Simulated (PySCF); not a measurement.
**C2H9BNP: core binding energies at several levels of theory**

Aim: compute the core binding energies of C2H9BNP (`C/N=C/[BH2-][PH3+]`) at several levels, and see how far they spread and what each costs.

The runs use PySCF 2.14.0, with density-fitted response routines of our own; the level of theory stands in each step. All values are computed, except where a source is named. Atoms are numbered from 0 throughout.

### Step 1. The molecule as given

14 atoms, charge 0, multiplicity 1; geometry from: GFN2-xTB. The atoms were then displaced at random by about 0.01 Å, so the start is not that level's minimum.

Bonds of the start (Å): C0–N1 1.45, N1–C2 1.27, C2–B3 1.54, B3–P4 1.95, C0–H5 1.06, C0–H6 1.10, C0–H7 1.12, C2–H8 1.11, B3–H9 1.21, B3–H10 1.20, P4–H11 1.36, P4–H12 1.39, P4–H13 1.43.

### Step 2. Relaxing the molecule at PBE0-D3(BJ)/def2-SVP

The job: settings as JSON, then the geometry in Å.

```
{"job": {"xc": "PBE0", "basis": "def2-SVP", "d3": "d3bj", "grid": 1, "shake": 0.01, "kind": "geom"}, "charge": 0, "multiplicity": 1}
C      1.942470     0.701810    -0.102240
N      0.627950     0.172200     0.209560
C      0.446110    -0.895700     0.871830
B     -1.055050    -1.197560     1.017380
P     -1.537490     0.404050     0.005530
H      2.736290     0.132170     0.301300
H      2.037290     0.782280    -1.191280
H      1.999070     1.747880     0.285180
H      1.326810    -1.446560     1.274450
H     -1.534940    -1.125510     2.128340
H     -1.476680    -2.156830     0.434630
H     -1.246540     0.564120    -1.314250
H     -1.323300     1.688010     0.484410
H     -2.949150     0.614540    -0.132560
```

Run with:

```bash
> OMP_NUM_THREADS=1 python probes_run.py task.json out
```

This one command runs all jobs of the session in turn.

The program printed:

```text
step   0  E = -501.98485594  max force = 0.035712
step   1  E = -501.99424830  max force = 0.020358
step   2  E = -501.99760628  max force = 0.019551
step   3  E = -501.99915570  max force = 0.016180
step   4  E = -502.00036635  max force = 0.002605
step   5  E = -502.00047079  max force = 0.000975
step   6  E = -502.00048865  max force = 0.000488
step   7  E = -502.00049127  max force = 0.000264
optimisation converged
```

Wall time 43 s (1 thread of Arm Neoverse V1, shared host); peak memory 0.51 GiB.

Step by step:

| step | energy from step 0 (eV) | largest force component (eV/Å) |
| --- | --- | --- |
| 0 | 0.0000 | 1.8364 |
| 1 | -0.2556 | 1.0469 |
| 2 | -0.3470 | 1.0054 |
| 3 | -0.3891 | 0.8320 |
| 4 | -0.4221 | 0.1340 |
| 5 | -0.4249 | 0.0501 |
| 6 | -0.4254 | 0.0251 |
| 7 | -0.4255 | 0.0136 |

Distances of close pairs at the start and the end, largest changes first:

| bond | before (Å) | after (Å) | change (Å) |
| --- | --- | --- | --- |
| C2–B3 | 1.538 | 1.591 | +0.053 |
| C0–H5 | 1.057 | 1.109 | +0.051 |
| P4–H11 | 1.361 | 1.411 | +0.050 |
| B3–H10 | 1.199 | 1.224 | +0.025 |
| P4–H12 | 1.387 | 1.411 | +0.024 |
| C0–N1 | 1.451 | 1.436 | -0.015 |
| C0–H7 | 1.117 | 1.103 | -0.014 |
| P4–H13 | 1.434 | 1.420 | -0.014 |

The end geometry stands in the next job.

| at the end point | value |
| --- | --- |
| point group (found at 0.08 Å tolerance) | Cs |
| rotational constants (GHz, main isotopes) | 7.717, 2.177, 1.770 |
| dipole moment (D) | 2.71 |

### Step 3. Core holes by ΔSCF: SCAN, X2C

The job: settings as JSON, then the geometry in Å.

```
{"job": {"kind": "xps"}, "charge": 0, "multiplicity": 1}
C      2.180941     0.672124    -0.067321
N      0.800855     0.320366     0.117957
C      0.485665    -0.731505     0.771797
B     -1.050653    -1.098065     0.965614
P     -1.886763     0.389795     0.020981
H      2.884916    -0.039369     0.409155
H      2.414615     0.725222    -1.144088
H      2.371777     1.678503     0.341733
H      1.291227    -1.374572     1.195503
H     -1.471239    -1.039853     2.113125
H     -1.431211    -2.109105     0.391034
H     -1.628188     0.537248    -1.357929
H     -1.662818     1.697812     0.499640
H     -3.306317     0.356206     0.014978
```

Level: delta-SCF UKS SCAN, pcX-2 on the ionised atom, pcseg-1 elsewhere, spin-free X2C.

The program printed:

```text
ground state, core basis on atom 0 (C), 150 functions
  cycle   1  E = -503.18346481  |g| = 4.38e-01
  cycle   2  E = -503.13869150  |g| = 5.79e-01
  cycle   3  E = -503.24585542  |g| = 1.02e-01
  cycle   4  E = -503.24747212  |g| = 6.52e-02
  cycle   5  E = -503.24844826  |g| = 1.93e-02
  cycle   6  E = -503.24854449  |g| = 4.28e-03
  cycle   7  E = -503.24855065  |g| = 7.26e-04
  cycle   8  E = -503.24855055  |g| = 3.92e-04
  E(ground) = -503.28013590 Eh
hole in C 1s of atom 0
  cycle   1  E = -491.99160214  |g| = 1.50e+00
  cycle   2  E = -491.01085705  |g| = 1.99e+00
  cycle   3  E = -492.41951458  |g| = 5.17e-01
  cycle   4  E = -492.44989194  |g| = 4.56e-01
  cycle   5  E = -492.55010264  |g| = 7.58e-02
  cycle   6  E = -492.55195511  |g| = 3.38e-02
  cycle   7  E = -492.55262807  |g| = 8.01e-03
  cycle   8  E = -492.55266910  |g| = 4.23e-03
  cycle   9  E = -492.55268324  |g| = 1.87e-03
  cycle  10  E = -492.55268761  |g| = 6.39e-04
  cycle  11  E = -492.55268752  |g| = 1.37e-04
  E(ion) = -492.58329770 Eh   <S^2> = 0.7722   hole on atom = 1.000   binding energy = 291.076 eV
ground state, core basis on atom 1 (N), 150 functions
  cycle   1  E = -503.26025916  |g| = 7.46e-02
  cycle   2  E = -503.26011259  |g| = 3.35e-02
  cycle   3  E = -503.25980461  |g| = 5.02e-02
  cycle   4  E = -503.26032350  |g| = 1.06e-02
  cycle   5  E = -503.26035559  |g| = 5.79e-04
  cycle   6  E = -503.26035563  |g| = 2.18e-04
  E(ground) = -503.29112408 Eh
hole in N 1s of atom 1
  cycle   1  E = -487.68822433  |g| = 1.87e+00
  cycle   2  E = -486.32639463  |g| = 2.38e+00
  cycle   3  E = -488.25654808  |g| = 5.36e-01
  cycle   4  E = -488.32644194  |g| = 3.56e-01
  cycle   5  E = -488.40930077  |g| = 1.10e-01
  cycle   6  E = -488.41492088  |g| = 3.90e-02
  cycle   7  E = -488.41572111  |g| = 9.63e-03
  cycle   8  E = -488.41578675  |g| = 3.42e-03
  cycle   9  E = -488.41579539  |g| = 1.85e-03
  cycle  10  E = -488.41579853  |g| = 5.20e-04
  cycle  11  E = -488.41579785  |g| = 2.43e-04
  E(ion) = -488.44566472 Eh   <S^2> = 0.7795   hole on atom = 1.000   binding energy = 403.966 eV
ground state, core basis on atom 2 (C), 150 functions
  cycle   1  E = -503.24949320  |g| = 5.91e-02
  cycle   2  E = -503.24905504  |g| = 4.86e-02
  cycle   3  E = -503.24899285  |g| = 5.06e-02
  cycle   4  E = -503.24959078  |g| = 5.39e-03
  cycle   5  E = -503.24959808  |g| = 4.14e-04
  E(ground) = -503.28165792 Eh
hole in C 1s of atom 2
  cycle   1  E = -491.99416714  |g| = 1.51e+00
  cycle   2  E = -490.73993740  |g| = 2.12e+00
  cycle   3  E = -492.44219895  |g| = 5.09e-01
  cycle   4  E = -492.50416858  |g| = 3.63e-01
  cycle   5  E = -492.55750766  |g| = 1.69e-01
  cycle   6  E = -492.57217828  |g| = 4.68e-02
  cycle   7  E = -492.57334133  |g| = 1.27e-02
  cycle   8  E = -492.57366280  |g| = 8.22e-03
  cycle   9  E = -492.57390000  |g| = 5.89e-03
  cycle  10  E = -492.57401342  |g| = 3.64e-03
  cycle  11  E = -492.57404147  |g| = 1.90e-03
  cycle  12  E = -492.57404907  |g| = 7.74e-04
  cycle  13  E = -492.57405005  |g| = 3.78e-04
  E(ion) = -492.60458402 Eh   <S^2> = 0.8615   hole on atom = 1.000   binding energy = 290.538 eV
ground state, core basis on atom 3 (B), 150 functions
  cycle   1  E = -503.24024442  |g| = 5.27e-02
  cycle   2  E = -503.23961360  |g| = 5.68e-02
  cycle   3  E = -503.24017180  |g| = 3.60e-02
  cycle   4  E = -503.24046102  |g| = 1.17e-02
  cycle   5  E = -503.24049970  |g| = 1.15e-03
  cycle   6  E = -503.24049921  |g| = 2.84e-04
  E(ground) = -503.27314675 Eh
hole in B 1s of atom 3
  cycle   1  E = -495.69116699  |g| = 1.18e+00
  cycle   2  E = -494.88861099  |g| = 1.61e+00
  cycle   3  E = -496.00205286  |g| = 4.75e-01
  cycle   4  E = -496.02097845  |g| = 4.45e-01
  cycle   5  E = -496.11770587  |g| = 4.90e-02
  cycle   6  E = -496.11886571  |g| = 1.46e-02
  cycle   7  E = -496.11898177  |g| = 6.67e-03
  cycle   8  E = -496.11901778  |g| = 2.49e-03
  cycle   9  E = -496.11902858  |g| = 1.61e-03
  cycle  10  E = -496.11903563  |g| = 1.28e-03
  cycle  11  E = -496.11904102  |g| = 8.88e-04
  cycle  12  E = -496.11904648  |g| = 6.37e-04
  cycle  13  E = -496.11905008  |g| = 4.24e-04
  E(ion) = -496.15338253 Eh   <S^2> = 0.7761   hole on atom = 1.000   binding energy = 193.739 eV
ground state, core basis on atom 4 (P), 161 functions
  cycle   1  E = -503.36429638  |g| = 3.39e-01
  cycle   2  E = -503.36428740  |g| = 2.84e-02
  cycle   3  E = -503.36413053  |g| = 3.49e-02
  cycle   4  E = -503.36450592  |g| = 8.22e-03
  cycle   5  E = -503.36451547  |g| = 5.61e-03
  cycle   6  E = -503.36452259  |g| = 6.17e-04
  cycle   7  E = -503.36452333  |g| = 7.60e-05
  E(ground) = -503.36557973 Eh
hole in P 1s of atom 4
  cycle   1  E = -423.15816954  |g| = 4.72e+00
  cycle   2  E = -420.20039197  |g| = 2.97e+00
  cycle   3  E = -409.52873110  |g| = 3.29e+00
  cycle   4  E = -424.18815920  |g| = 4.50e-01
  cycle   5  E = -424.20458289  |g| = 4.05e-01
  cycle   6  E = -424.29217086  |g| = 9.53e-02
  cycle   7  E = -424.29524906  |g| = 7.32e-02
  cycle   8  E = -424.29783257  |g| = 1.82e-02
  cycle   9  E = -424.29799560  |g| = 5.24e-03
  cycle  10  E = -424.29801237  |g| = 1.34e-03
  cycle  11  E = -424.29801322  |g| = 4.53e-04
  E(ion) = -424.30039313 Eh   <S^2> = 0.7519   hole on atom = 1.000   binding energy = 2151.473 eV
hole in P 2p of atom 4
  cycle   1  E = -497.89643187  |g| = 1.39e+00
  cycle   2  E = -495.64397491  |g| = 2.17e+00
  cycle   3  E = -497.91976042  |g| = 7.80e-01
  cycle   4  E = -498.18890799  |g| = 4.28e-01
  cycle   5  E = -498.24318405  |g| = 2.58e-01
  cycle   6  E = -498.27823781  |g| = 6.35e-02
  cycle   7  E = -498.28043289  |g| = 1.85e-02
  cycle   8  E = -498.28061548  |g| = 5.76e-03
  cycle   9  E = -498.28063054  |g| = 2.26e-03
  cycle  10  E = -498.28063473  |g| = 5.91e-04
  cycle  11  E = -498.28063536  |g| = 2.59e-04
  E(ion) = -498.29222013 Eh   <S^2> = 0.7534   hole on atom = 1.002   binding energy = 138.053 eV
  2p3/2 = 137.828 eV   2p1/2 = 138.720 eV
```

It took 47 s on 1 thread of Arm Neoverse V1, shared host; peak memory 0.6 GiB.

Binding energies by hole, beside the orbital energy of the ground state; the difference holds orbital relaxation and, for a density functional, its self-interaction error:

| hole | stands for | environment | ΔSCF (eV; 2p as the shell's mean) | −ε (eV) | ⟨S²⟩ |
| --- | --- | --- | --- | --- | --- |
| C1s on C0 | C0 | methyl carbon bonded to N | 291.08 | 274.0 | 0.772 |
| N1s on N1 | N1 | imine nitrogen | 403.97 | 385.6 | 0.779 |
| C1s on C2 | C2 | C=N carbon | 290.54 (doubtful) | 273.9 | 0.861 |
| B1s on B3 | B3 | boron bonded to C, P, 2 H | 193.74 | 178.5 | 0.776 |
| P1s on P4 | P4 | phosphorus bonded to B, 3 H | 2151.47 | 2094.0 | 0.752 |
| P2p on P4 | P4 | phosphorus bonded to B, 3 H | 138.13 | 127.0 | 0.753 |

Doubtful: the ion did not converge, its hole moved, or its ⟨S²⟩ is well above 0.75.

With the spin-orbit splitting: P4 2p3/2 137.83, 2p1/2 138.72 eV. The table gives each 2p level as the mean over the whole 2p shell (two parts 2p3/2, one part 2p1/2), which differs a little from the single hole in the log.

### Step 4. Core holes by ΔSCF: B3LYP, X2C

Settings changed since step 3:

```diff
@@ -1,2 +1,2 @@
-{"job": {"kind": "xps"}, "charge": 0, "multiplicity": 1}
+{"job": {"kind": "xps", "xc": "B3LYP"}, "charge": 0, "multiplicity": 1}
 C      2.180941     0.672124    -0.067321
```

Method: delta-SCF UKS B3LYP, pcX-2 on the ionised atom, pcseg-1 elsewhere, spin-free X2C.

The program printed:

```text
ground state, core basis on atom 0 (C), 150 functions
  cycle   1  E = -503.30295046  |g| = 3.88e-01
  cycle   2  E = -503.29102746  |g| = 4.49e-01
  cycle   3  E = -503.35313581  |g| = 8.86e-02
  cycle   4  E = -503.35443615  |g| = 4.85e-02
  cycle   5  E = -503.35495963  |g| = 1.14e-02
  cycle   6  E = -503.35499384  |g| = 2.41e-03
  cycle   7  E = -503.35499370  |g| = 4.39e-04
  E(ground) = -503.35542690 Eh
hole in C 1s of atom 0
  cycle   1  E = -492.10025086  |g| = 1.51e+00
  cycle   2  E = -491.41637104  |g| = 1.85e+00
  cycle   3  E = -492.58815193  |g| = 3.76e-01
  cycle   4  E = -492.61111120  |g| = 3.01e-01
  cycle   5  E = -492.65277079  |g| = 4.67e-02
  cycle   6  E = -492.65354426  |g| = 1.85e-02
  cycle   7  E = -492.65374088  |g| = 2.59e-03
  cycle   8  E = -492.65374696  |g| = 1.35e-03
  cycle   9  E = -492.65374855  |g| = 5.40e-04
  cycle  10  E = -492.65374886  |g| = 1.23e-04
  E(ion) = -492.65422781 Eh   <S^2> = 0.7610   hole on atom = 1.000   binding energy = 291.194 eV
ground state, core basis on atom 1 (N), 150 functions
  cycle   1  E = -503.36562060  |g| = 5.48e-02
  cycle   2  E = -503.36540024  |g| = 3.82e-02
  cycle   3  E = -503.36540986  |g| = 3.71e-02
  cycle   4  E = -503.36569737  |g| = 4.53e-03
  cycle   5  E = -503.36570218  |g| = 2.76e-04
  E(ground) = -503.36622072 Eh
hole in N 1s of atom 1
  cycle   1  E = -487.80267763  |g| = 1.88e+00
  cycle   2  E = -486.79138196  |g| = 2.28e+00
  cycle   3  E = -488.43881880  |g| = 4.07e-01
  cycle   4  E = -488.49585723  |g| = 1.92e-01
  cycle   5  E = -488.51938684  |g| = 5.84e-02
  cycle   6  E = -488.52089367  |g| = 1.25e-02
  cycle   7  E = -488.52097959  |g| = 4.48e-03
  cycle   8  E = -488.52099452  |g| = 1.23e-03
  cycle   9  E = -488.52099657  |g| = 6.95e-04
  cycle  10  E = -488.52099698  |g| = 2.62e-04
  E(ion) = -488.52156496 Eh   <S^2> = 0.7651   hole on atom = 1.000   binding energy = 403.944 eV
ground state, core basis on atom 2 (C), 150 functions
  cycle   1  E = -503.35599290  |g| = 4.74e-02
  cycle   2  E = -503.35557040  |g| = 4.99e-02
  cycle   3  E = -503.35597073  |g| = 2.68e-02
  cycle   4  E = -503.35612872  |g| = 5.10e-03
  cycle   5  E = -503.35613314  |g| = 2.71e-04
  E(ground) = -503.35662988 Eh
hole in C 1s of atom 2
  cycle   1  E = -492.10502082  |g| = 1.51e+00
  cycle   2  E = -491.13484849  |g| = 2.01e+00
  cycle   3  E = -492.57869773  |g| = 4.48e-01
  cycle   4  E = -492.62455756  |g| = 3.20e-01
  cycle   5  E = -492.67029616  |g| = 8.31e-02
  cycle   6  E = -492.67359975  |g| = 2.38e-02
  cycle   7  E = -492.67388776  |g| = 5.19e-03
  cycle   8  E = -492.67395732  |g| = 2.88e-03
  cycle   9  E = -492.67399814  |g| = 1.70e-03
  cycle  10  E = -492.67400854  |g| = 7.71e-04
  cycle  11  E = -492.67400919  |g| = 2.22e-04
  E(ion) = -492.67452214 Eh   <S^2> = 0.7843   hole on atom = 1.000   binding energy = 290.675 eV
ground state, core basis on atom 3 (B), 150 functions
  cycle   1  E = -503.34820608  |g| = 3.24e-02
  cycle   2  E = -503.34820482  |g| = 1.12e-02
  cycle   3  E = -503.34819451  |g| = 1.34e-02
  cycle   4  E = -503.34823300  |g| = 3.69e-03
  cycle   5  E = -503.34823739  |g| = 1.97e-04
  E(ground) = -503.34854230 Eh
hole in B 1s of atom 3
  cycle   1  E = -495.78361203  |g| = 1.18e+00
  cycle   2  E = -495.27815366  |g| = 1.43e+00
  cycle   3  E = -496.15530772  |g| = 3.58e-01
  cycle   4  E = -496.17134309  |g| = 3.24e-01
  cycle   5  E = -496.21892433  |g| = 3.15e-02
  cycle   6  E = -496.21940420  |g| = 8.37e-03
  cycle   7  E = -496.21944422  |g| = 1.98e-03
  cycle   8  E = -496.21944752  |g| = 7.37e-04
  cycle   9  E = -496.21944813  |g| = 3.56e-04
  E(ion) = -496.21973903 Eh   <S^2> = 0.7597   hole on atom = 1.000   binding energy = 193.985 eV
ground state, core basis on atom 4 (P), 161 functions
  cycle   1  E = -503.45177076  |g| = 1.94e-01
  cycle   2  E = -503.45188418  |g| = 3.76e-02
  cycle   3  E = -503.45193347  |g| = 2.05e-02
  cycle   4  E = -503.45199234  |g| = 5.15e-03
  cycle   5  E = -503.45199697  |g| = 2.04e-03
  cycle   6  E = -503.45199961  |g| = 1.27e-04
  E(ground) = -503.45234964 Eh
hole in P 1s of atom 4
  cycle   1  E = -423.31455294  |g| = 4.76e+00
  cycle   2  E = -422.39057791  |g| = 2.61e+00
  cycle   3  E = -423.37614657  |g| = 1.34e+00
  cycle   4  E = -424.32543701  |g| = 5.08e-01
  cycle   5  E = -424.35753142  |g| = 4.35e-01
  cycle   6  E = -424.44755009  |g| = 4.41e-02
  cycle   7  E = -424.44839317  |g| = 2.22e-02
  cycle   8  E = -424.44865745  |g| = 4.42e-03
  cycle   9  E = -424.44866934  |g| = 1.22e-03
  cycle  10  E = -424.44867008  |g| = 4.42e-04
  E(ion) = -424.44895852 Eh   <S^2> = 0.7517   hole on atom = 1.000   binding energy = 2149.792 eV
hole in P 2p of atom 4
  cycle   1  E = -498.00724332  |g| = 1.37e+00
  cycle   2  E = -497.56099392  |g| = 1.42e+00
  cycle   3  E = -498.28899840  |g| = 3.98e-01
  cycle   4  E = -498.35801369  |g| = 2.32e-01
  cycle   5  E = -498.37621088  |g| = 1.13e-01
  cycle   6  E = -498.38243801  |g| = 2.26e-02
  cycle   7  E = -498.38271083  |g| = 4.07e-03
  cycle   8  E = -498.38272073  |g| = 1.33e-03
  cycle   9  E = -498.38272146  |g| = 4.50e-04
  E(ion) = -498.38300023 Eh   <S^2> = 0.7522   hole on atom = 1.002   binding energy = 137.944 eV
  2p3/2 = 137.713 eV   2p1/2 = 138.599 eV
```

Run time: 49 s. Hardware: 1 thread of Arm Neoverse V1, shared host; peak memory 0.62 GiB.

The holes in one table. −ε is the ground-state orbital energy:

| hole | stands for | environment | ΔSCF (eV; 2p as the shell's mean) | −ε (eV) | ⟨S²⟩ |
| --- | --- | --- | --- | --- | --- |
| C1s on C0 | C0 | methyl carbon bonded to N | 291.19 | 277.4 | 0.761 |
| N1s on N1 | N1 | imine nitrogen | 403.94 | 389.3 | 0.765 |
| C1s on C2 | C2 | C=N carbon | 290.67 | 277.2 | 0.784 |
| B1s on B3 | B3 | boron bonded to C, P, 2 H | 193.98 | 182.1 | 0.760 |
| P1s on P4 | P4 | phosphorus bonded to B, 3 H | 2149.79 | 2103.5 | 0.752 |
| P2p on P4 | P4 | phosphorus bonded to B, 3 H | 138.01 | 129.3 | 0.752 |

With the spin-orbit splitting: P4 2p3/2 137.71, 2p1/2 138.60 eV. The table gives each 2p level as the mean over the whole 2p shell (two parts 2p3/2, one part 2p1/2), which differs a little from the single hole in the log.

(Part 1 of 4 ends here.)
